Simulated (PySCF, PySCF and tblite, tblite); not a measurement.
# C₅H₇N₃S: a path driven as rotation about a bond, and NMR exchange, part 2 of 2

PySCF and tblite. Atoms count from 0.

## 10. Single-point energy, saddle of leg 1: PBE0/pcSseg-1 in water

What the job is given:

```
{"job": {"kind": "sp", "xc": "PBE0", "basis": "pcSseg-1", "solvent": "water", "pop": false}, "charge": 0, "multiplicity": 1}
C      3.074621    -0.657559    -0.515902
N      2.063323     0.075657    -0.545915
C      1.098577     0.024291     0.514992
C     -0.243601    -0.323733    -0.031584
S     -0.551628    -1.743302    -0.953357
N     -2.136533    -1.411147    -1.157186
C     -2.459831    -0.289704    -0.574509
C     -1.412168     0.390235     0.092796
N     -1.484470     1.616870     0.801334
H      3.307567    -1.362366     0.291867
H      3.777150    -0.596897    -1.333506
H      1.381479    -0.691863     1.308121
H      1.017962     1.027834     0.945945
H     -3.481200     0.048411    -0.635641
H     -1.836121     2.354836     0.199277
H     -2.115126     1.538438     1.593268
```

Standard output:

```text
coarse grid: 14584 points
cycle   1  E = -756.4503110541  dE =  1.647e+00  |g| = 3.990e-01  |ddm| = 4.022e+00
cycle   2  E = -756.4379357802  dE =  1.238e-02  |g| = 4.794e-01  |ddm| = 8.824e-01
cycle   3  E = -756.4859667674  dE = -4.803e-02  |g| = 9.115e-02  |ddm| = 4.635e-01
cycle   4  E = -756.4873775985  dE = -1.411e-03  |g| = 4.080e-02  |ddm| = 8.335e-02
cycle   5  E = -756.4877361939  dE = -3.586e-04  |g| = 9.786e-03  |ddm| = 4.196e-02
cycle   6  E = -756.4877538781  dE = -1.768e-05  |g| = 4.935e-03  |ddm| = 1.312e-02
cycle   7  E = -756.4877591725  dE = -5.294e-06  |g| = 1.240e-03  |ddm| = 4.282e-03
final grid: 138368 points
cycle   8  E = -756.5376008834  dE = -3.280e-05  |g| = 9.779e-03  |ddm| = 3.647e-02
cycle   9  E = -756.5375851210  dE =  1.576e-05  |g| = 1.277e-02  |ddm| = 2.157e-02
cycle  10  E = -756.5376232715  dE = -3.815e-05  |g| = 1.237e-03  |ddm| = 1.286e-02
cycle  11  E = -756.5376236196  dE = -3.481e-07  |g| = 3.769e-04  |ddm| = 1.344e-03
cycle  12  E = -756.5376236482  dE = -2.858e-08  |g| = 1.557e-04  |ddm| = 4.543e-04
cycle  13  E = -756.5376236539  dE = -5.675e-09  |g| = 3.781e-05  |ddm| = 1.546e-04
cycle  14  E = -756.5376236542  dE = -2.749e-10  |g| = 1.347e-05  |ddm| = 3.821e-05
converged SCF energy = -756.5376236542
```

Run time: 23 s. Hardware: 1 thread of Arm Neoverse N1, shared host; peak memory 0.73 GiB.

This run: HOMO -7.33 eV, LUMO -0.98 eV; dipole 3.39 D.

## 11. The path in numbers

What the job is given:

```
{"job": {"smiles": "C=NCc1sncc1N", "charge": 0, "mult": 1, "motion": "rotation", "what": "aryl amine", "atoms": [7, 8], "drives": [{"terms": [["t", [6, 7, 8, 14], 0.25], ["t", [6, 7, 8, 15], 0.25], ["t", [3, 7, 8, 14], 0.25], ["t", [3, 7, 8, 15], 0.25]], "by": 180, "n": 12}], "flip": [7, 8], "study": "path", "level": {"kind": "nmr", "xc": "PBE0", "basis": "pcSseg-1", "solvent": "water"}, "fields": [360, 400, 600], "first": 5, "seed": 473, "kind": "path"}, "charge": 0, "multiplicity": 1}
C      2.691682     0.239416    -0.422606
N      1.641913     0.475664     0.213850
C      0.990036    -0.571484     0.954037
C     -0.408913    -0.723845     0.450863
S     -1.149534    -2.255523     0.158571
N     -2.560599    -1.610828    -0.337378
C     -2.520704    -0.306609    -0.302256
C     -1.307240     0.275555     0.142991
N     -1.084844     1.624347     0.324714
H      3.188798    -0.735821    -0.454940
H      3.150306     1.045652    -0.976434
H      1.520082    -1.534720     0.893434
H      0.966030    -0.246307     2.002699
H     -3.393444     0.246078    -0.605651
H     -0.101940     1.860258     0.359428
H     -1.629228     2.227112    -0.273006
```

Standard output:

```text
stationary points (kcal/mol above the start)
  n  kind          group   xTB      DFT    lowest mode
  0  minimum      C1       0.00     0.00      46.6
  1  saddle       C1       7.95     4.74    -265.2
  2  saddle       C1       6.70     5.08    -307.0
  3  minimum      C1       0.91     1.39      31.8

GFN2-xTB energies: T/K, barrier G, reaction G (kcal/mol), k forward, k back (1/s)
 150.00     6.22     0.72   2.81e+03   3.12e+04
 200.00     6.22     0.71   7.08e+05   4.19e+06
 250.00     6.25     0.69   2.03e+07   8.19e+07
 298.15     6.29     0.68    1.8e+08   5.67e+08
 350.00     6.36     0.66   9.79e+08   2.53e+09
 400.00     6.43     0.64   3.32e+09   7.46e+09
 500.00     6.63     0.61   1.85e+10    3.4e+10

PBE0/pcSseg-1 + D3(BJ), IEF-PCM water energies: T/K, barrier G, reaction G (kcal/mol), k forward, k back (1/s)
 150.00     4.05     1.19   4.62e+06    2.5e+08
 200.00     4.03     1.18   2.02e+08   3.92e+09
 250.00     4.04     1.16      2e+09   2.08e+10
 298.15     4.07     1.15   8.84e+09   6.16e+10
 350.00     4.11     1.13   2.78e+10   1.42e+11
 400.00     4.17     1.11   6.34e+10   2.58e+11
 500.00     4.34     1.08   2.01e+11   5.93e+11
```

Barriers by level (kcal/mol; entropies in cal/(mol K)). Zero-point and thermal terms come from xTB in every row. ΔG‡ leaves symmetry out; the rate counts one path and all 2 saddles; effective ΔG‡, where given, is the barrier that would give that rate by Eyring's equation alone:

```csv
level,ΔE‡,with zero-point,ΔH‡,ΔS‡,ΔG‡ (298 K),ΔE of reaction,k at 298 K (1/s),effective ΔG‡
GFN2-xTB,6.70,6.25,6.02,-0.9,6.29,0.91,1.8e+08,6.19
"PBE0/pcSseg-1 + D3(BJ), IEF-PCM water",4.74,4.13,3.93,-0.5,4.07,1.39,8.8e+09,3.88
```

Sites that the driver pairs across this motion, and where their lines would merge (no couplings; faster rotations or exchange between molecules can average them sooner):

| nucleus | sites: shielding (ppm) | proton frequency (MHz) | spread (Hz) | coalescence (K) | lines at 298 K |
| --- | --- | --- | --- | --- | --- |
| $^{1}$H | H15: 27.57; H15 (end): 25.69 | 600 | 1133 | not given | – |
| $^{1}$H | H14: 25.89; H14 (end): 27.78 | 600 | 1130 | not given | – |
| $^{13}$C | C2: 125.1; C2 (end): 122.8 | 600 | 343 | not given | – |
| $^{13}$C | C0: 24.4; C0 (end): 22.8 | 600 | 227 | not given | – |
| $^{13}$C | C3: 42.9; C3 (end): 44.2 | 600 | 188 | not given | – |
| $^{1}$H | H11: 27.02; H11 (end): 26.78 | 600 | 142 | not given | – |
| $^{1}$H | H12: 26.11; H12 (end): 25.88 | 600 | 139 | not given | – |
| $^{13}$C | C6: 31.4; C6 (end): 30.5 | 600 | 138 | not given | – |

A dash: the driver gave no coalescence for this row (it judged the minor form too scarce).

Rows that set an atom against itself at the end compare its shielding in the two forms.

## 12. Shieldings, start: PBE0/pcSseg-1 in dimethylsulfoxide

What the job is given:

```
{"job": {"kind": "nmr", "xc": "PBE0", "basis": "pcSseg-1", "solvent": "dimethylsulfoxide", "pop": false}, "charge": 0, "multiplicity": 1}
C      2.691682     0.239416    -0.422606
N      1.641913     0.475664     0.213850
C      0.990036    -0.571484     0.954037
C     -0.408913    -0.723845     0.450863
S     -1.149534    -2.255523     0.158571
N     -2.560599    -1.610828    -0.337378
C     -2.520704    -0.306609    -0.302256
C     -1.307240     0.275555     0.142991
N     -1.084844     1.624347     0.324714
H      3.188798    -0.735821    -0.454940
H      3.150306     1.045652    -0.976434
H      1.520082    -1.534720     0.893434
H      0.966030    -0.246307     2.002699
H     -3.393444     0.246078    -0.605651
H     -0.101940     1.860258     0.359428
H     -1.629228     2.227112    -0.273006
```

Standard output:

```text
coarse grid: 14584 points
cycle   1  E = -756.4595264562  dE =  1.684e+00  |g| = 3.836e-01  |ddm| = 4.033e+00
cycle   2  E = -756.4446189274  dE =  1.491e-02  |g| = 4.780e-01  |ddm| = 8.159e-01
cycle   3  E = -756.4926028605  dE = -4.798e-02  |g| = 9.345e-02  |ddm| = 4.577e-01
cycle   4  E = -756.4941430460  dE = -1.540e-03  |g| = 4.317e-02  |ddm| = 9.746e-02
cycle   5  E = -756.4945599637  dE = -4.169e-04  |g| = 1.078e-02  |ddm| = 4.673e-02
cycle   6  E = -756.4945809835  dE = -2.102e-05  |g| = 5.707e-03  |ddm| = 1.384e-02
cycle   7  E = -756.4945879206  dE = -6.937e-06  |g| = 1.257e-03  |ddm| = 4.528e-03
final grid: 138368 points
cycle   8  E = -756.5446946394  dE = -3.372e-05  |g| = 9.705e-03  |ddm| = 3.712e-02
cycle   9  E = -756.5446785019  dE =  1.614e-05  |g| = 1.271e-02  |ddm| = 2.180e-02
cycle  10  E = -756.5447168077  dE = -3.831e-05  |g| = 1.344e-03  |ddm| = 1.306e-02
cycle  11  E = -756.5447172368  dE = -4.291e-07  |g| = 3.986e-04  |ddm| = 1.525e-03
cycle  12  E = -756.5447172703  dE = -3.353e-08  |g| = 1.551e-04  |ddm| = 4.868e-04
cycle  13  E = -756.5447172757  dE = -5.359e-09  |g| = 4.981e-05  |ddm| = 1.551e-04
cycle  14  E = -756.5447172762  dE = -4.898e-10  |g| = 1.478e-05  |ddm| = 4.478e-05
converged SCF energy = -756.5447172762

GIAO shielding tensors (ppm)
atom      isotropic    diamagn.    paramagn.     s11        s22        s33       span
  0 C       24.442     252.712    -228.270    -72.384     27.299    118.410    190.794
  1 N     -112.911     330.951    -443.862   -458.668   -154.465    274.401    733.069
  2 C      125.062     242.826    -117.764    104.047    112.472    158.668     54.620
  3 C       43.001     263.661    -220.660    -13.307     17.669    124.641    137.947
  4 S      145.282    1058.416    -913.134    -64.795    194.844    305.799    370.594
  5 N      -51.003     335.778    -386.781   -275.659   -113.065    235.715    511.375
  6 C       31.469     251.239    -219.770    -40.000     24.456    109.951    149.952
  7 C       37.922     248.907    -210.985    -27.357     18.047    123.076    150.433
  8 N      203.324     322.198    -118.875    169.480    205.771    234.721     65.242
  9 H       23.724      29.266      -5.543     20.880     23.549     26.743      5.863
 10 H       24.205      29.428      -5.223     22.359     23.478     26.778      4.419
 11 H       27.023      30.401      -3.379     22.118     28.301     30.649      8.532
 12 H       26.108      28.251      -2.143     23.932     24.352     30.040      6.109
 13 H       23.580      28.836      -5.256     20.031     24.821     25.888      5.857
 14 H       25.895      33.692      -7.797     16.249     26.254     35.182     18.933
 15 H       27.585      31.372      -3.787     20.447     25.461     36.846     16.400
```

It took 45 s on 1 thread of Arm Neoverse N1, shared host; peak memory 1 GiB.

This run: HOMO -6.05 eV, LUMO -0.77 eV; dipole 4.91 D.

## 13. Single-point energy: PBE0/pcSseg-1 in dimethylsulfoxide

What the job is given:

```
{"job": {"kind": "sp", "xc": "PBE0", "basis": "pcSseg-1", "solvent": "dimethylsulfoxide", "pop": false}, "charge": 0, "multiplicity": 1}
C      2.803400     0.020313    -0.546315
N      1.772710     0.408542     0.044757
C      1.031674    -0.503247     0.875794
C     -0.340084    -0.657658     0.303772
S     -1.040198    -2.181920    -0.073335
N     -2.426095    -1.534866    -0.643226
C     -2.399053    -0.232424    -0.577136
C     -1.223827     0.342368    -0.041444
N     -1.026472     1.735123     0.100380
H      3.218855    -0.990032    -0.466234
H      3.329284     0.722380    -1.176074
H      1.513895    -1.488022     0.972652
H      0.961193    -0.041698     1.869616
H     -3.249154     0.327802    -0.922438
H     -0.809027     1.963763     1.066694
H     -0.225407     2.027655    -0.452606
```

Standard output:

```text
coarse grid: 14584 points
cycle   1  E = -756.4484097395  dE =  1.649e+00  |g| = 4.050e-01  |ddm| = 4.004e+00
cycle   2  E = -756.4311401338  dE =  1.727e-02  |g| = 5.042e-01  |ddm| = 9.435e-01
cycle   3  E = -756.4851489662  dE = -5.401e-02  |g| = 9.539e-02  |ddm| = 5.201e-01
cycle   4  E = -756.4867469205  dE = -1.598e-03  |g| = 4.309e-02  |ddm| = 9.517e-02
cycle   5  E = -756.4871506420  dE = -4.037e-04  |g| = 1.032e-02  |ddm| = 4.532e-02
cycle   6  E = -756.4871691377  dE = -1.850e-05  |g| = 5.766e-03  |ddm| = 1.397e-02
cycle   7  E = -756.4871764131  dE = -7.275e-06  |g| = 1.179e-03  |ddm| = 4.836e-03
final grid: 138368 points
cycle   8  E = -756.5365208802  dE = -3.286e-05  |g| = 9.655e-03  |ddm| = 3.825e-02
cycle   9  E = -756.5365046187  dE =  1.626e-05  |g| = 1.269e-02  |ddm| = 2.227e-02
cycle  10  E = -756.5365430901  dE = -3.847e-05  |g| = 1.157e-03  |ddm| = 1.319e-02
cycle  11  E = -756.5365433979  dE = -3.078e-07  |g| = 3.313e-04  |ddm| = 1.203e-03
cycle  12  E = -756.5365434182  dE = -2.033e-08  |g| = 1.528e-04  |ddm| = 4.030e-04
cycle  13  E = -756.5365434235  dE = -5.311e-09  |g| = 4.299e-05  |ddm| = 1.588e-04
cycle  14  E = -756.5365434239  dE = -3.640e-10  |g| = 1.501e-05  |ddm| = 4.375e-05
converged SCF energy = -756.5365434239
```

Run time: 24 s. Hardware: 1 thread of Arm Neoverse N1, shared host; peak memory 0.7 GiB.

This run: HOMO -7.15 eV, LUMO -0.96 eV; dipole 5.57 D.

## 14. Shieldings, end: PBE0/pcSseg-1 in dimethylsulfoxide

What the job is given:

```
{"job": {"kind": "nmr", "xc": "PBE0", "basis": "pcSseg-1", "solvent": "dimethylsulfoxide", "pop": false}, "charge": 0, "multiplicity": 1}
C      2.696570     0.349417    -0.157955
N      1.630655     0.477814     0.482854
C      0.940765    -0.679048     0.977544
C     -0.453009    -0.736625     0.434475
S     -1.350858    -2.216252     0.426347
N     -2.696314    -1.536194    -0.191620
C     -2.519100    -0.263292    -0.410002
C     -1.245935     0.268935    -0.073662
N     -0.858888     1.567633    -0.320213
H      3.174884    -0.611569    -0.374691
H      3.189455     1.239313    -0.520498
H      1.467770    -1.620699     0.748148
H      0.893110    -0.571988     2.070692
H     -3.331293     0.310388    -0.822855
H     -1.591222     2.256837    -0.259766
H      0.013962     1.823241     0.120662
```

Standard output:

```text
coarse grid: 14584 points
cycle   1  E = -756.4574810538  dE =  1.687e+00  |g| = 3.845e-01  |ddm| = 4.038e+00
cycle   2  E = -756.4414930418  dE =  1.599e-02  |g| = 4.836e-01  |ddm| = 8.110e-01
cycle   3  E = -756.4904460958  dE = -4.895e-02  |g| = 9.536e-02  |ddm| = 4.609e-01
cycle   4  E = -756.4920665171  dE = -1.620e-03  |g| = 4.401e-02  |ddm| = 1.010e-01
cycle   5  E = -756.4925031441  dE = -4.366e-04  |g| = 1.090e-02  |ddm| = 4.770e-02
cycle   6  E = -756.4925245822  dE = -2.144e-05  |g| = 5.733e-03  |ddm| = 1.374e-02
cycle   7  E = -756.4925315673  dE = -6.985e-06  |g| = 1.209e-03  |ddm| = 4.476e-03
final grid: 138368 points
cycle   8  E = -756.5424835871  dE = -3.451e-05  |g| = 9.600e-03  |ddm| = 3.593e-02
cycle   9  E = -756.5424688675  dE =  1.472e-05  |g| = 1.241e-02  |ddm| = 2.125e-02
cycle  10  E = -756.5425052713  dE = -3.640e-05  |g| = 1.244e-03  |ddm| = 1.268e-02
cycle  11  E = -756.5425056341  dE = -3.628e-07  |g| = 3.981e-04  |ddm| = 1.438e-03
cycle  12  E = -756.5425056675  dE = -3.343e-08  |g| = 1.508e-04  |ddm| = 4.680e-04
cycle  13  E = -756.5425056726  dE = -5.083e-09  |g| = 4.881e-05  |ddm| = 1.560e-04
cycle  14  E = -756.5425056731  dE = -4.675e-10  |g| = 1.567e-05  |ddm| = 4.537e-05
converged SCF energy = -756.5425056731

GIAO shielding tensors (ppm)
atom      isotropic    diamagn.    paramagn.     s11        s22        s33       span
  0 C       22.927     253.136    -230.210    -74.562     25.151    118.191    192.753
  1 N     -112.684     330.334    -443.018   -461.592   -146.053    269.592    731.184
  2 C      122.797     241.997    -119.201    103.657    112.222    152.511     48.855
  3 C       44.244     262.767    -218.524    -13.542     21.565    124.709    138.251
  4 S      146.288    1058.165    -911.876    -57.887    187.354    309.398    367.285
  5 N      -51.566     335.834    -387.400   -275.238   -117.193    237.732    512.969
  6 C       30.554     251.449    -220.894    -41.516     24.717    108.462    149.978
  7 C       38.768     247.438    -208.670    -23.556     19.485    120.376    143.932
  8 N      205.562     322.366    -116.804    173.350    204.426    238.909     65.559
  9 H       23.638      29.304      -5.666     20.914     23.526     26.474      5.560
 10 H       24.080      29.332      -5.253     22.492     23.104     26.643      4.151
 11 H       26.784      29.941      -3.158     21.929     27.978     30.444      8.515
 12 H       25.879      27.727      -1.848     22.625     25.010     30.001      7.376
 13 H       23.682      28.834      -5.151     20.266     24.824     25.957      5.691
 14 H       27.788      30.906      -3.117     20.752     25.598     37.016     16.264
 15 H       25.687      33.632      -7.945     15.457     26.209     35.396     19.939
```

Wall time 45 s (1 thread of Arm Neoverse N1, shared host); peak memory 1.1 GiB.

In short: HOMO -5.99 eV, LUMO -0.72 eV; dipole 4.83 D.

## 15. Single-point energy, saddle of leg 1: PBE0/pcSseg-1 in dimethylsulfoxide

What the job is given:

```
{"job": {"kind": "sp", "xc": "PBE0", "basis": "pcSseg-1", "solvent": "dimethylsulfoxide", "pop": false}, "charge": 0, "multiplicity": 1}
C      3.074621    -0.657559    -0.515902
N      2.063323     0.075657    -0.545915
C      1.098577     0.024291     0.514992
C     -0.243601    -0.323733    -0.031584
S     -0.551628    -1.743302    -0.953357
N     -2.136533    -1.411147    -1.157186
C     -2.459831    -0.289704    -0.574509
C     -1.412168     0.390235     0.092796
N     -1.484470     1.616870     0.801334
H      3.307567    -1.362366     0.291867
H      3.777150    -0.596897    -1.333506
H      1.381479    -0.691863     1.308121
H      1.017962     1.027834     0.945945
H     -3.481200     0.048411    -0.635641
H     -1.836121     2.354836     0.199277
H     -2.115126     1.538438     1.593268
```

Standard output:

```text
coarse grid: 14584 points
cycle   1  E = -756.4499823042  dE =  1.647e+00  |g| = 3.994e-01  |ddm| = 4.022e+00
cycle   2  E = -756.4374460600  dE =  1.254e-02  |g| = 4.804e-01  |ddm| = 8.843e-01
cycle   3  E = -756.4856974533  dE = -4.825e-02  |g| = 9.139e-02  |ddm| = 4.649e-01
cycle   4  E = -756.4871171192  dE = -1.420e-03  |g| = 4.087e-02  |ddm| = 8.359e-02
cycle   5  E = -756.4874766953  dE = -3.596e-04  |g| = 9.812e-03  |ddm| = 4.205e-02
cycle   6  E = -756.4874944638  dE = -1.777e-05  |g| = 4.962e-03  |ddm| = 1.319e-02
cycle   7  E = -756.4874998180  dE = -5.354e-06  |g| = 1.244e-03  |ddm| = 4.310e-03
final grid: 138368 points
cycle   8  E = -756.5373431812  dE = -3.278e-05  |g| = 9.784e-03  |ddm| = 3.647e-02
cycle   9  E = -756.5373273000  dE =  1.588e-05  |g| = 1.279e-02  |ddm| = 2.160e-02
cycle  10  E = -756.5373655863  dE = -3.829e-05  |g| = 1.241e-03  |ddm| = 1.290e-02
cycle  11  E = -756.5373659376  dE = -3.512e-07  |g| = 3.773e-04  |ddm| = 1.351e-03
cycle  12  E = -756.5373659662  dE = -2.864e-08  |g| = 1.563e-04  |ddm| = 4.559e-04
cycle  13  E = -756.5373659719  dE = -5.720e-09  |g| = 3.819e-05  |ddm| = 1.556e-04
cycle  14  E = -756.5373659722  dE = -2.819e-10  |g| = 1.352e-05  |ddm| = 3.853e-05
converged SCF energy = -756.5373659722
```

Wall time 23 s (1 thread of Arm Neoverse N1, shared host); peak memory 0.73 GiB.

This run: HOMO -7.32 eV, LUMO -0.97 eV; dipole 3.38 D.

## 16. Second level: PBE0/pcSseg-1 + D3(BJ), IEF-PCM dimethylsulfoxide

What the job is given:

```
{"job": {"smiles": "C=NCc1sncc1N", "charge": 0, "mult": 1, "motion": "rotation", "what": "aryl amine", "atoms": [7, 8], "drives": [{"terms": [["t", [6, 7, 8, 14], 0.25], ["t", [6, 7, 8, 15], 0.25], ["t", [3, 7, 8, 14], 0.25], ["t", [3, 7, 8, 15], 0.25]], "by": 180, "n": 12}], "flip": [7, 8], "study": "path", "level": {"kind": "nmr", "xc": "PBE0", "basis": "pcSseg-1", "solvent": "dimethylsulfoxide", "wide": true}, "fields": [360, 400, 600], "first": 5, "seed": 473, "kind": "pathvar"}, "charge": 0, "multiplicity": 1}
C      2.691682     0.239416    -0.422606
N      1.641913     0.475664     0.213850
C      0.990036    -0.571484     0.954037
C     -0.408913    -0.723845     0.450863
S     -1.149534    -2.255523     0.158571
N     -2.560599    -1.610828    -0.337378
C     -2.520704    -0.306609    -0.302256
C     -1.307240     0.275555     0.142991
N     -1.084844     1.624347     0.324714
H      3.188798    -0.735821    -0.454940
H      3.150306     1.045652    -0.976434
H      1.520082    -1.534720     0.893434
H      0.966030    -0.246307     2.002699
H     -3.393444     0.246078    -0.605651
H     -0.101940     1.860258     0.359428
H     -1.629228     2.227112    -0.273006
```

Standard output:

```text
stationary points (kcal/mol above the start)
  n  kind          group   xTB      DFT    lowest mode
  0  minimum      C1       0.00     0.00      46.6
  1  saddle       C1       7.95     4.77    -265.2
  2  saddle       C1       6.70     5.08    -307.0
  3  minimum      C1       0.91     1.39      31.8

GFN2-xTB energies: T/K, barrier G, reaction G (kcal/mol), k forward, k back (1/s)
 150.00     6.22     0.72   2.81e+03   3.12e+04
 200.00     6.22     0.71   7.08e+05   4.19e+06
 250.00     6.25     0.69   2.03e+07   8.19e+07
 298.15     6.29     0.68    1.8e+08   5.67e+08
 350.00     6.36     0.66   9.79e+08   2.53e+09
 400.00     6.43     0.64   3.32e+09   7.46e+09
 500.00     6.63     0.61   1.85e+10    3.4e+10

PBE0/pcSseg-1 + D3(BJ), IEF-PCM water energies: T/K, barrier G, reaction G (kcal/mol), k forward, k back (1/s)
 150.00     4.05     1.19   4.62e+06    2.5e+08
 200.00     4.03     1.18   2.02e+08   3.92e+09
 250.00     4.04     1.16      2e+09   2.08e+10
 298.15     4.07     1.15   8.84e+09   6.16e+10
 350.00     4.11     1.13   2.78e+10   1.42e+11
 400.00     4.17     1.11   6.34e+10   2.58e+11
 500.00     4.34     1.08   2.01e+11   5.93e+11

PBE0/pcSseg-1 + D3(BJ), IEF-PCM dimethylsulfoxide energies: T/K, barrier G, reaction G (kcal/mol), k forward, k back (1/s)
 150.00     4.07     1.19   4.29e+06   2.31e+08
 200.00     4.06     1.18   1.92e+08   3.71e+09
 250.00     4.07     1.16   1.92e+09      2e+10
 298.15     4.09     1.15   8.55e+09   5.95e+10
 350.00     4.14     1.13   2.71e+10   1.38e+11
 400.00     4.20     1.11   6.19e+10   2.52e+11
 500.00     4.36     1.08   1.97e+11   5.82e+11
```

Barriers by level (kcal/mol; entropies in cal/(mol K)). Zero-point and thermal terms come from xTB in every row. ΔG‡ leaves symmetry out; the rate counts one path and all 2 saddles; effective ΔG‡, where given, is the barrier that would give that rate by Eyring's equation alone:

```
                                            level   ΔE‡  with zero-point   ΔH‡   ΔS‡  ΔG‡ (298 K)  ΔE of reaction  k at 298 K (1/s)  effective ΔG‡
                                         GFN2-xTB  6.70             6.25  6.02  -0.9         6.29            0.91           1.8e+08           6.19
            PBE0/pcSseg-1 + D3(BJ), IEF-PCM water  4.74             4.13  3.93  -0.5         4.07            1.39           8.8e+09           3.88
PBE0/pcSseg-1 + D3(BJ), IEF-PCM dimethylsulfoxide  4.77             4.15  3.96  -0.5         4.09            1.39           8.6e+09           3.90
```

## 17. What came out

What follows sums up all 2 parts.

| quantity | value |
| --- | --- |
| barrier (PBE0/pcSseg-1 + D3(BJ), IEF-PCM water) | ΔE‡ 4.7, ΔG‡(298 K) 4.1 kcal/mol |
| barrier (GFN2-xTB) | ΔE‡ 6.7 kcal/mol |
| rate at 298 K | 8.8e+09 s⁻¹ |
| end of the path | 1.4 kcal/mol from the start |

In words: DFT puts the top 4.7 kcal/mol above the start (xTB: 6.7); the rate from the DFT barrier is 8.8e+09 s⁻¹ at 298 K. An error of 1.4 kcal/mol changes that rate tenfold.
